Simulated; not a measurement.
# BGeP (quintet): inputs that go wrong

2 inputs are run for BGeP (quintet) as typed; the log has to tell whether the result can be used and what must change.

The runs use an electronic-structure code, Gaussian basis; the settings change from run to run.

32 further runs of the same task are left out: 3 for a known fault of the program, 12 that didn't finish, 17 set aside as unsound or not needed.

## (1) What is computed

The geometry is a PBE0/def2-TZVP stationary point (not a proven minimum) of the parent state, kept for this charge and spin. No spin-orbit coupling is included. 

3 atoms, charge 0, spin multiplicity 5.

Atoms are counted from 1 here; the program's logs count them from 0.

Bond lengths: B1–Ge2 2.182 Å, B1–P3 1.788 Å, Ge2–P3 2.237 Å. Angles: Ge2–B1–P3 67.8°, B1–Ge2–P3 47.7°, B1–P3–Ge2 64.5°.

## (2) Attempt 1

Input file in.yaml:

```yaml
crystal:
  periodic: [false, false, false]
  atoms:
    - {symbol: B, position_ang: [0.000000, -1.356815, -0.905184]}
    - {symbol: Ge, position_ang: [0.000000, 0.055950, 0.757740]}
    - {symbol: P, position_ang: [0.000000, 0.342363, -1.461116]}
basis:
  gaussian: {orbitals: cc-pVDZ}
magnetization: {spin_polarized: false, initial_magnetization: 4}
hamiltonian: {xc: pbe0}
correlation: {method: sc_nevpt2, electrons: outside_noble_gas, active_space: {window: {electrons: 6, orbitals: 6}}}
```

On the command line:

```console
$ dft run in.yaml --threads 1 --pin off --events-out ev --progress --plain --max-ram 2393MiB
```

Standard output:

```text
Error: invalid value for `correlation.active_space`: it starts from restricted Hartree–Fock orbitals; set hamiltonian.xc: hf without magnetization.spin_polarized
```

Run time: 0.03 s. Hardware: 1 thread of Arm Neoverse V2, shared host.

What is wrong: The run was refused. An active space is asked on a functional's orbitals. Fix: start from Hartree-Fock.

## (3) Attempt 2

Input file in.yaml:

```yaml
crystal:
  periodic: [false, false, false]
  atoms:
    - {symbol: B, position_ang: [0.000000, -1.356815, -0.905184]}
    - {symbol: Ge, position_ang: [0.000000, 0.055950, 0.757740]}
    - {symbol: P, position_ang: [0.000000, 0.342363, -1.461116]}
basis:
  gaussian: {orbitals: cc-pVDZ}
magnetization: {spin_polarized: false, initial_magnetization: 4}
hamiltonian: {xc: pbe}
correlation: {method: fic_mrcisd_q, electrons: valence, active_space: {window: {electrons: 6, orbitals: 6}}}
```

The command is unchanged.

Standard output:

```text
Error: invalid value for `correlation.active_space`: it starts from restricted Hartree–Fock orbitals; set hamiltonian.xc: hf without magnetization.spin_polarized
```

It took 0.03 s on 1 thread of Arm Neoverse V2, shared host.

What is wrong: The run was refused. An active space is asked on a functional's orbitals. To mend it, start from Hartree-Fock.

## (4) How the runs ended

| attempt | level | ended | cause | time |
| --- | --- | --- | --- | --- |
| 1 | NEVPT2(6,6)/cc-pVDZ | refused | an active space is asked on a functional's orbitals | 0.03 s |
| 2 | MRCISD+Q(6,6)/cc-pVDZ | refused | an active space is asked on a functional's orbitals | 0.03 s |

2 refused.
